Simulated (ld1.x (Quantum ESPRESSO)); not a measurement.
# Sulfur: generating and testing a PAW potential

Aim: build the potential from the settings below, then test how well it stands in for the atom: other configurations, scattering, ghost states and the plane-wave cutoff that it needs.

Method: ld1.x (Quantum ESPRESSO) 7.5, PBE, scalar-relativistic.

## 1. The design

The settings as typed:

```
element                 : sulfur (S, Z = 16)
type                    : PAW
frozen core             : [He]
valence charge          : 14
reference configuration : 2s2 2p6 3s2 3p4
partial waves           : 2s (bound): rcut 0.65, rcutus 0.70 bohr; 3s (bound): rcut 0.65, rcutus 0.70 bohr; 2p (bound): rcut 0.65, rcutus 0.75 bohr; 3p (bound): rcut 0.65, rcutus 0.75 bohr; 3d channel at 0.35 Ry: rcut 0.60, rcutus 0.80 bohr; 3d channel at 0.75 Ry: rcut 0.60, rcutus 0.80 bohr
local potential         : all-electron potential smoothed inside 0.65 bohr (lloc = -1)
core correction         : a·sin(br)/r model core, default radius (core density twice the valence density)
augmentation charge     : PSQ, inside the norm-conserving radii
```

The outer shells as boxes (Hund's rule for the drawing; the calculation is spin-unpolarised):

```
[He] core
2s [↑↓]
2p [↑↓][↑↓][↑↓]
3s [↑↓]
3p [↑↓][↑ ][↑ ]
```

## 2. Generating the potential

Contents of S.in:

```
 &input
   title='S', zed=16., rel=1, dft='PBE', iswitch=3,
   config='[Ne] 3s2 3p4 3d-2',
   nld=3, rlderiv=0.90, eminld=-18.0, emaxld=5.0, deld=0.04
 /
 &inputp
   pseudotype=3, lpaw=.true., tm=.true., lloc=-1, rcloc=0.65,
   nlcc=.true.,
   which_augfun='PSQ', rmatch_augfun_nc=.true.,
   file_pseudopw='S.UPF', file_wfcaegen='ae.wfc', file_wfcncgen='nc.wfc', file_beta='beta', file_chi='chi', file_wfcusgen='us.wfc'
 /
6
2S  1  0   2.00   0.00  0.65  0.70  0.0
3S  2  0   2.00   0.00  0.65  0.70  0.0
2P  2  1   6.00   0.00  0.65  0.75  0.0
3P  3  1   4.00   0.00  0.65  0.75  0.0
3D  3  2  -2.00   0.35  0.60  0.80  0.0
3D  3  2  -2.00   0.75  0.60  0.80  0.0
 &test
   configts(1)='2s2 2p6 3s2 3p4'
 /
```

The run is started by

```bash
$ ld1.x < S.in > S.out
```

What the program wrote to S.out (without the banner and most projector matrices):

```text
     Program LD1 v.7.5
     --------------------------- All-electron run ----------------------------

     S
     scalar relativistic calculation

     atomic number is 16.00
     dft =PBE   lsd =0 sic =0 latt =0  beta=0.20 tr2=1.0E-14
     Exchange-correlation= PBE
                           (   1   4   3   4   0   0   0)
     mesh =1151 r(mesh) =  99.72449 a.u. xmin = -7.00 dx = 0.01250
     1 Ry =  13.60569312 eV, c = 137.03599908

     n l     nl                  e(Ry)          e(Ha)          e(eV)
     1 0     1S 1( 2.00)      -176.8331       -88.4165     -2405.9365
     2 0     2S 1( 2.00)       -15.5603        -7.7802      -211.7088
     2 1     2P 1( 6.00)       -11.5030        -5.7515      -156.5061
     3 0     3S 1( 2.00)        -1.2683        -0.6342       -17.2564
     3 1     3P 1( 4.00)        -0.5151        -0.2576        -7.0088

     final scf error:  6.2E-15 reached in  25 iterations

     Etot =    -798.093270 Ry,    -399.046635 Ha,  -10858.612115 eV

     Ekin =     801.127734 Ry,     400.563867 Ha,   10899.898095 eV
     Encl =   -1902.852675 Ry,    -951.426337 Ha,  -25889.629551 eV
     Eh   =     354.564312 Ry,     177.282156 Ha,    4824.093217 eV
     Exc  =     -50.932640 Ry,     -25.466320 Ha,    -692.973876 eV

     normalization and overlap integrals

     s(1S/1S) =  1.000000  <r> =   0.0969  <r2> =    0.0126  r(max) =   0.0633
     s(2S/2S) =  1.000000  <r> =   0.4790  <r2> =    0.2731  r(max) =   0.3877
     s(2P/2P) =  1.000000  <r> =   0.4425  <r2> =    0.2449  r(max) =   0.3254
     s(3S/3S) =  1.000000  <r> =   1.6944  <r2> =    3.3424  r(max) =   1.4048
     s(3P/3P) =  1.000000  <r> =   2.0716  <r2> =    5.1763  r(max) =   1.6119

     ------------------------ End of All-electron run ------------------------

     --------------------- Generating PAW atomic setup --------------------

      Generating local potential from pseudized AE potential:
      Matching radius rcloc =   0.6500

      Local pseudo, rcloc= 0.655 Estimated cut-off energy=    55.44 Ry

      Computing core charge for nlcc:

       r > 0.13 : true rho core
       r < 0.13 : rho core = a sin(br)/r    a= 104.44  b=  18.75

      Integrated core pseudo-charge :   1.21
      Wfc-us  2S rcutus= 0.706  Estimated cut-off energy=   102.80 Ry
      Wfc-us  3S rcutus= 0.706  Estimated cut-off energy=   203.50 Ry
      Wfc-us  2P rcutus= 0.743  Estimated cut-off energy=   149.18 Ry
      Wfc-us  3P rcutus= 0.743  Estimated cut-off energy=   284.74 Ry
      Wfc-us  3D rcutus= 0.800  Estimated cut-off energy=   163.91 Ry
      Wfc-us  3D rcutus= 0.800  Estimated cut-off energy=   164.38 Ry

     Required augmentation: PSQ   radius:    0.800000

     Q pseudized with Bessel functions
     Expected ecutrho=    1164.7332 due to l1=  1   l2=  2

     Estimated PAW energy = -323.712355 Ryd

     The PAW screened D coefficients
     6.71711     2.96789     0.00000     0.00000     0.00000     0.00000
     2.96789     0.94455     0.00000     0.00000     0.00000     0.00000
     0.00000     0.00000    -9.63511    -1.74669     0.00000     0.00000
     0.00000     0.00000    -1.74669    -1.61075     0.00000     0.00000
     0.00000     0.00000     0.00000     0.00000    -0.14479    -0.14659
     0.00000     0.00000     0.00000     0.00000    -0.14659    -0.14838

     The PAW descreened D coefficients (US)
     0.11584    -0.84173     0.00000     0.00000     0.00000     0.00000
    -0.84173    -2.46151     0.00000     0.00000     0.00000     0.00000
     0.00000     0.00000     3.34543    -1.23999     0.00000     0.00000
     0.00000     0.00000    -1.23999    -3.09914     0.00000     0.00000
     0.00000     0.00000     0.00000     0.00000    -0.09378    -0.09191
     0.00000     0.00000     0.00000     0.00000    -0.09191    -0.08995

     ------------------- End of pseudopotential generation -------------------

     [... the all-electron block is printed once more ...]


     Computing logarithmic derivative in   0.90139
     Computing logarithmic derivative in   0.90139
     Computing the partial wave expansion
     R is outside the sphere for l=    0 j= 0.00
     R is outside the sphere for l=    0 j= 0.00
     R is outside the sphere for l=    1 j= 0.00
     R is outside the sphere for l=    1 j= 0.00
     R is outside the sphere for l=    2 j= 0.00
     R is outside the sphere for l=    2 j= 0.00

     ---------------------- Testing the pseudopotential ----------------------

     S
     scalar relativistic calculation

     atomic number is 16.00   valence charge is 14.00
     dft = SLA  PW   PBX  PBC   lsd =0 sic =0 latt =0  beta=0.20 tr2=1.0E-14
     mesh =1151 r(mesh) =  99.72449 xmin = -7.00 dx = 0.01250

     n l     nl             e AE (Ry)        e PS (Ry)    De AE-PS (Ry)
     1 0     2S   1( 2.00)      -15.56031      -15.55972       -0.00059
     2 1     2P   1( 6.00)      -11.50299      -11.50234       -0.00065
     2 0     3S   1( 2.00)       -1.26832       -1.26826       -0.00006
     3 1     3P   1( 4.00)       -0.51514       -0.51509       -0.00005

     eps = 6.6E-15  iter =  9

     Etot =    -798.093270 Ry,    -399.046635 Ha,  -10858.612115 eV
     Etotps =  -323.712068 Ry,    -161.856034 Ha,   -4404.327059 eV

     Ekin =     312.114549 Ry,     156.057274 Ha,    4246.534770 eV
     Encl =    -792.826507 Ry,    -396.413253 Ha,  -10786.954153 eV
     Ehrt =     207.933692 Ry,     103.966846 Ha,    2829.081999 eV
     Ecxc =     -50.933802 Ry,     -25.466901 Ha,    -692.989675 eV
     (Ecc =      -7.559532 Ry,      -3.779766 Ha,    -102.852671 eV)

     ---------------------- End of pseudopotential test ----------------------
```

It took 1.7 s on 1 thread of Neoverse-V1, shared host. (Generation and the later configuration tests together.)

Partial waves on a coarse radial grid (AE all-electron, PS pseudo):

| r (bohr) | 3s AE | 3s PS |
| --- | --- | --- |
| 0.040 | 0.2136 | -0.1328 |
| 0.080 | 0.1698 | -0.2571 |
| 0.120 | 0.0336 | -0.3650 |
| 0.160 | -0.1160 | -0.4505 |
| 0.200 | -0.2435 | -0.5092 |
| 0.240 | -0.3351 | -0.5396 |
| 0.280 | -0.3887 | -0.5419 |
| 0.320 | -0.4070 | -0.5187 |
| 0.360 | -0.3956 | -0.4739 |
| 0.400 | -0.3603 | -0.4122 |
| 0.440 | -0.3067 | -0.3385 |
| 0.480 | -0.2400 | -0.2574 |
| 0.520 | -0.1644 | -0.1725 |
| 0.560 | -0.0836 | -0.0864 |
| 0.600 | -0.0005 | -0.0010 |
| 0.640 | 0.0827 | 0.0827 |
| 0.680 | 0.1642 | 0.1642 |
| 0.720 | 0.2426 | 0.2426 |
| 0.760 | 0.3170 | 0.3170 |
| 0.800 | 0.3867 | 0.3867 |
| 0.840 | 0.4513 | 0.4513 |
| 0.880 | 0.5105 | 0.5105 |
| 0.920 | 0.5643 | 0.5643 |
| 0.960 | 0.6128 | 0.6128 |
| 1.000 | 0.6560 | 0.6560 |
| 1.040 | 0.6942 | 0.6942 |

## 3. Configuration tests

Contents of S.test.in:

```
 &input
   title='S', zed=16., rel=1, dft='PBE', iswitch=2,
   config='[Ne] 3s2 3p4 3d-2'
 /
 &test
   file_pseudo='S.UPF', nconf=8,
   configts(1)='2s2 2p6 3s2 3p4',
   configts(2)='2s2 2p6 3s2 3p3',
   configts(3)='2s2 2p6 3s2 3p2',
   configts(4)='2s2 2p6 3s2 3p1',
   configts(5)='2s2 2p6 3s2 3p3.5',
   configts(6)='2s1 2p6 3s2 3p4',
   configts(7)='2s2 2p6 3s1 3p5',
   configts(8)='2s2 2p6 3s0 3p6'
 /
```

The run is started by

```bash
$ ld1.x < S.test.in > S.test.out
```

S.test.out, the pseudopotential blocks:

```text
     ---------------------- Testing the pseudopotential ----------------------

     S
     scalar relativistic calculation

     atomic number is 16.00   valence charge is 14.00
     dft =SLA  PW   PBX  PBC   lsd =0 sic =0 latt =0  beta=0.20 tr2=1.0E-14
     mesh =1151 r(mesh) =  99.72449 xmin = -7.00 dx = 0.01250

     n l     nl             e AE (Ry)        e PS (Ry)    De AE-PS (Ry)
     1 0     2S   1( 2.00)      -15.56031      -15.55972       -0.00059
     2 1     2P   1( 6.00)      -11.50299      -11.50234       -0.00065
     2 0     3S   1( 2.00)       -1.26832       -1.26826       -0.00006
     3 1     3P   1( 4.00)       -0.51514       -0.51509       -0.00005

     eps = 6.6E-15  iter =  9

     Etot =    -798.093271 Ry,    -399.046635 Ha,  -10858.612127 eV
     Etotps =  -323.712068 Ry,    -161.856034 Ha,   -4404.327059 eV

     Ekin =     312.114549 Ry,     156.057274 Ha,    4246.534770 eV
     Encl =    -792.826507 Ry,    -396.413253 Ha,  -10786.954153 eV
     Ehrt =     207.933692 Ry,     103.966846 Ha,    2829.081999 eV
     Ecxc =     -50.933802 Ry,     -25.466901 Ha,    -692.989675 eV
     (Ecc =      -7.559532 Ry,      -3.779766 Ha,    -102.852671 eV)

     ---------------------- End of pseudopotential test ----------------------

     ---------------------- Testing the pseudopotential ----------------------

     S
     [...]
     n l     nl             e AE (Ry)        e PS (Ry)    De AE-PS (Ry)
     1 0     2S   1( 2.00)      -16.42324      -16.42261       -0.00062
     2 1     2P   1( 6.00)      -12.36778      -12.36712       -0.00066
     2 0     3S   1( 2.00)       -2.03078       -2.03069       -0.00009
     3 1     3P   1( 3.00)       -1.23448       -1.23439       -0.00009

     eps = 3.1E-15  iter =  9

     Etot =    -797.228269 Ry,    -398.614134 Ha,  -10846.843171 eV
     Etotps =  -322.847071 Ry,    -161.423535 Ha,   -4392.558168 eV
     dEtot_ae =       0.865002 Ry
     dEtot_ps =       0.864998 Ry,   Delta E=       0.000005 Ry

     [...]
     ---------------------- End of pseudopotential test ----------------------

     ---------------------- Testing the pseudopotential ----------------------

     S
     [...]
     n l     nl             e AE (Ry)        e PS (Ry)    De AE-PS (Ry)
     1 0     2S   1( 2.00)      -17.45127      -17.45070       -0.00057
     2 1     2P   1( 6.00)      -13.39944      -13.39888       -0.00056
     2 0     3S   1( 2.00)       -2.89551       -2.89540       -0.00011
     3 1     3P   1( 2.00)       -2.05644       -2.05632       -0.00012

     eps = 3.7E-15  iter = 13

     Etot =    -795.590456 Ry,    -397.795228 Ha,  -10824.559602 eV
     Etotps =  -321.209258 Ry,    -160.604629 Ha,   -4370.274587 eV
     dEtot_ae =       2.502814 Ry
     dEtot_ps =       2.502811 Ry,   Delta E=       0.000004 Ry

     [...]
     ---------------------- End of pseudopotential test ----------------------

     ---------------------- Testing the pseudopotential ----------------------

     S
     [...]
     n l     nl             e AE (Ry)        e PS (Ry)    De AE-PS (Ry)
     1 0     2S   1( 2.00)      -18.62360      -18.62326       -0.00034
     2 1     2P   1( 6.00)      -14.57744      -14.57718       -0.00027
     2 0     3S   1( 2.00)       -3.83970       -3.83959       -0.00011
     3 1     3P   1( 1.00)       -2.96012       -2.96001       -0.00011

     eps = 3.8E-15  iter = 10

     Etot =    -793.088429 Ry,    -396.544214 Ha,  -10790.517782 eV
     Etotps =  -318.707196 Ry,    -159.353598 Ha,   -4336.232307 eV
     dEtot_ae =       5.004842 Ry
     dEtot_ps =       5.004872 Ry,   Delta E=      -0.000030 Ry

     [...]
     ---------------------- End of pseudopotential test ----------------------

     ---------------------- Testing the pseudopotential ----------------------

     S
     [...]
     n l     nl             e AE (Ry)        e PS (Ry)    De AE-PS (Ry)
     1 0     2S   1( 2.00)      -15.96922      -15.96861       -0.00061
     2 1     2P   1( 6.00)      -11.91263      -11.91196       -0.00067
     2 0     3S   1( 2.00)       -1.63479       -1.63471       -0.00008
     3 1     3P   1( 3.50)       -0.86020       -0.86013       -0.00007

     eps = 5.4E-15  iter =  8

     Etot =    -797.750778 Ry,    -398.875389 Ha,  -10853.952278 eV
     Etotps =  -323.369577 Ry,    -161.684789 Ha,   -4399.667236 eV
     dEtot_ae =       0.342493 Ry
     dEtot_ps =       0.342491 Ry,   Delta E=       0.000002 Ry

     [...]
     ---------------------- End of pseudopotential test ----------------------

     ---------------------- Testing the pseudopotential ----------------------

     S
     [...]
     n l     nl             e AE (Ry)        e PS (Ry)    De AE-PS (Ry)
     1 0     2S   1( 1.00)      -17.89839      -17.89676       -0.00164
     2 1     2P   1( 6.00)      -13.93706      -13.93614       -0.00091
     2 0     3S   1( 2.00)       -2.25851       -2.25843       -0.00008
     3 1     3P   1( 4.00)       -1.40793       -1.40789       -0.00004

     eps = 8.3E-15  iter = 15

     Etot =    -781.385999 Ry,    -390.692999 Ha,  -10631.298111 eV
     Etotps =  -307.003864 Ry,    -153.501932 Ha,   -4177.000357 eV
     dEtot_ae =      16.707272 Ry
     dEtot_ps =      16.708204 Ry,   Delta E=      -0.000932 Ry

     [...]
     ---------------------- End of pseudopotential test ----------------------

     ---------------------- Testing the pseudopotential ----------------------

     S
     [...]
     n l     nl             e AE (Ry)        e PS (Ry)    De AE-PS (Ry)
     1 0     2S   1( 2.00)      -15.66628      -15.66586       -0.00042
     2 1     2P   1( 6.00)      -11.60794      -11.60744       -0.00050
     2 0     3S   1( 1.00)       -1.31802       -1.31795       -0.00007
     3 1     3P   1( 5.00)       -0.55568       -0.55564       -0.00004

     eps = 4.0E-16  iter = 13

     Etot =    -797.335435 Ry,    -398.667718 Ha,  -10848.301246 eV
     Etotps =  -322.954237 Ry,    -161.477118 Ha,   -4394.016240 eV
     dEtot_ae =       0.757836 Ry
     dEtot_ps =       0.757831 Ry,   Delta E=       0.000005 Ry

     [...]
     ---------------------- End of pseudopotential test ----------------------

     ---------------------- Testing the pseudopotential ----------------------

     S
     [...]
     n l     nl             e AE (Ry)        e PS (Ry)    De AE-PS (Ry)
     1 0     2S   1( 2.00)      -15.76690      -15.76669       -0.00021
     2 1     2P   1( 6.00)      -11.70742      -11.70712       -0.00030
     2 0     3S   1( 0.00)       -1.36416       -1.36408       -0.00008
     3 1     3P   1( 6.00)       -0.59357       -0.59354       -0.00003

     eps = 3.8E-15  iter = 10

     Etot =    -796.568914 Ry,    -398.284457 Ha,  -10837.872201 eV
     Etotps =  -322.187740 Ry,    -161.093870 Ha,   -4383.587522 eV
     dEtot_ae =       1.524356 Ry
     dEtot_ps =       1.524328 Ry,   Delta E=       0.000029 Ry

     [...]
     ---------------------- End of pseudopotential test ----------------------
```

Excitation and ionisation energies from 2s2 2p6 3s2 3p4, with the error of the potential.

| valence configuration | charge | ΔE all-electron (eV) | error AE − PS (meV) |
| --- | --- | --- | --- |
| 2s2 2p6 3s2 3p3 | +1 | 11.769 | +0.1 |
| 2s2 2p6 3s2 3p2 | +2 | 34.053 | +0.1 |
| 2s2 2p6 3s2 3p1 | +3 | 68.094 | -0.4 |
| 2s2 2p6 3s2 3p3.5 | +0.5 | 4.660 | 0.0 |
| 2s1 2p6 3s2 3p4 | +1 | 227.314 | -13 |
| 2s2 2p6 3s1 3p5 | 0 | 10.311 | +0.1 |
| 2s2 2p6 3s0 3p6 | 0 | 20.740 | +0.4 |

## 4. Logarithmic derivatives

Taken from the files of the generation run. The phase is arctan(r·u′/u) with u = r·R, unwrapped, with energies in Ry. A pole is an energy at which the radial function vanishes at the test radius. The pseudo phase is shifted by a multiple of π to meet the all-electron one at the reference energy. Levels narrower than the energy grid can be missing from the poles. The last column is the largest difference on the grid between −1 and +1 Ry.

```tsv
channel	radius (bohr)	reference (Ry)	poles AE	poles PS	window around the reference with phases within 0.05 rad (Ry)	largest difference near zero (rad)
s	0.90	-1.27	-13.68	-13.68	the whole range	0.000
p	0.90	-0.52	-9.97	-9.97	the whole range	0.000
d	0.90	0.35	none	none	the whole range	0.000
```

Phases (rad) along the scan:

| E (Ry) | s AE | s PS | d AE | d PS |
| --- | --- | --- | --- | --- |
| -18.00 | 0.712 | 0.712 | 1.316 | 1.315 |
| -17.04 | 0.013 | 0.013 | 1.309 | 1.309 |
| -16.08 | -0.964 | -0.963 | 1.302 | 1.302 |
| -15.12 | -1.361 | -1.361 | 1.295 | 1.294 |
| -14.16 | -1.522 | -1.522 | 1.286 | 1.286 |
| -13.20 | -1.609 | -1.608 | 1.277 | 1.277 |
| -12.24 | -1.664 | -1.664 | 1.267 | 1.267 |
| -11.28 | -1.704 | -1.704 | 1.256 | 1.256 |
| -10.32 | -1.736 | -1.736 | 1.244 | 1.244 |
| -9.36 | -1.763 | -1.763 | 1.231 | 1.230 |
| -8.40 | -1.787 | -1.787 | 1.216 | 1.215 |
| -7.44 | -1.810 | -1.810 | 1.199 | 1.198 |
| -6.48 | -1.833 | -1.833 | 1.179 | 1.179 |
| -5.52 | -1.856 | -1.856 | 1.157 | 1.157 |
| -4.56 | -1.880 | -1.880 | 1.131 | 1.131 |
| -3.60 | -1.906 | -1.906 | 1.100 | 1.100 |
| -2.64 | -1.934 | -1.934 | 1.063 | 1.063 |
| -1.68 | -1.966 | -1.966 | 1.018 | 1.018 |
| -0.72 | -2.002 | -2.002 | 0.962 | 0.962 |
| 0.24 | -2.043 | -2.043 | 0.890 | 0.890 |
| 1.20 | -2.093 | -2.093 | 0.797 | 0.797 |
| 2.16 | -2.153 | -2.152 | 0.673 | 0.672 |
| 3.12 | -2.226 | -2.226 | 0.504 | 0.503 |
| 4.08 | -2.319 | -2.319 | 0.278 | 0.275 |

## 5. Cutoff and ghost test in a Bessel basis

This step uses the generator's waves and projectors in a separate script. Basis: spherical Bessel functions vanishing at 20 bohr, q² up to the cutoff; potential fixed at the reference.

All-electron valence levels (Ry): 2s -15.5603, 3s -1.2683, 2p -11.5030, 3p -0.5151. The lowest levels of each channel (Ry) by cutoff; the last column sums, over occupied levels, occupation times the distance from the level at 400 Ry. A positive value at high cutoff is not a bound level.

| cutoff (Ry) | s #1 | s #2 | p #1 | p #2 | d #1 | f #1 | Σ f·Δε (mRy) |
| --- | --- | --- | --- | --- | --- | --- | --- |
| 8 | -8.6934 | -0.4042 | -1.9078 | 0.0068 | 0.0706 | 0.1174 | 75120.5 |
| 15 | -11.6026 | -0.6924 | -4.4349 | -0.0494 | 0.0705 | 0.1174 | 53338.5 |
| 25 | -13.7857 | -0.9557 | -7.3212 | -0.1484 | 0.0704 | 0.1174 | 30732.0 |
| 40 | -15.0583 | -1.1397 | -9.6864 | -0.2586 | 0.0703 | 0.1174 | 13187.3 |
| 55 | -15.4010 | -1.2040 | -10.7510 | -0.3244 | 0.0703 | 0.1174 | 5722.1 |
| 90 | -15.5487 | -1.2499 | -11.3972 | -0.3910 | 0.0702 | 0.1174 | 1190.7 |
| 120 | -15.5591 | -1.2617 | -11.4879 | -0.4260 | 0.0702 | 0.1174 | 462.5 |
| 180 | -15.5598 | -1.2681 | -11.5012 | -0.4892 | 0.0702 | 0.1174 | 115.6 |
| 260 | -15.5603 | -1.2684 | -11.5027 | -0.5143 | 0.0702 | 0.1174 | 4.8 |
| 400 | -15.5603 | -1.2685 | -11.5029 | -0.5151 | 0.0702 | 0.1174 | 0.0 |

The sum stays within 10 mRy from 260 Ry and within 1 mRy only somewhere over 300 Ry. The sum leaves out empty levels, which can need more. Ghost test: no level below the all-electron spectrum of its channel (s, p, d, f tested).

## 6. What came out

```
                                                quantity                         value
               cutoffs for 10 and 1 mRy, occupied levels        260 Ry and over 300 Ry
                                            bound ghosts                    none found
                            largest test error (AE − PS)  -13 meV, for 2s1 2p6 3s2 3p4
largest phase difference near zero energy, channels read                     0.000 rad
         lowest eigenvalue of the overlap (Bessel basis)                     0.056 (s)
               density cutoff estimated by the generator                       1165 Ry
```

In words: The worst unpolarised test, 2s1 2p6 3s2 3p4, is off by 13 meV on 227.3 eV; by total energies transferability rates as good. It counts as very hard, with 260 Ry needed at the looser tolerance. The tighter tolerance needs over 300 Ry, and converged work needs a cutoff nearer that. It is free of bound ghosts as far as tested. Near zero energy the phases of the channels with partial waves agree within 0.001 rad. All of this concerns the isolated atom, not yet a solid.
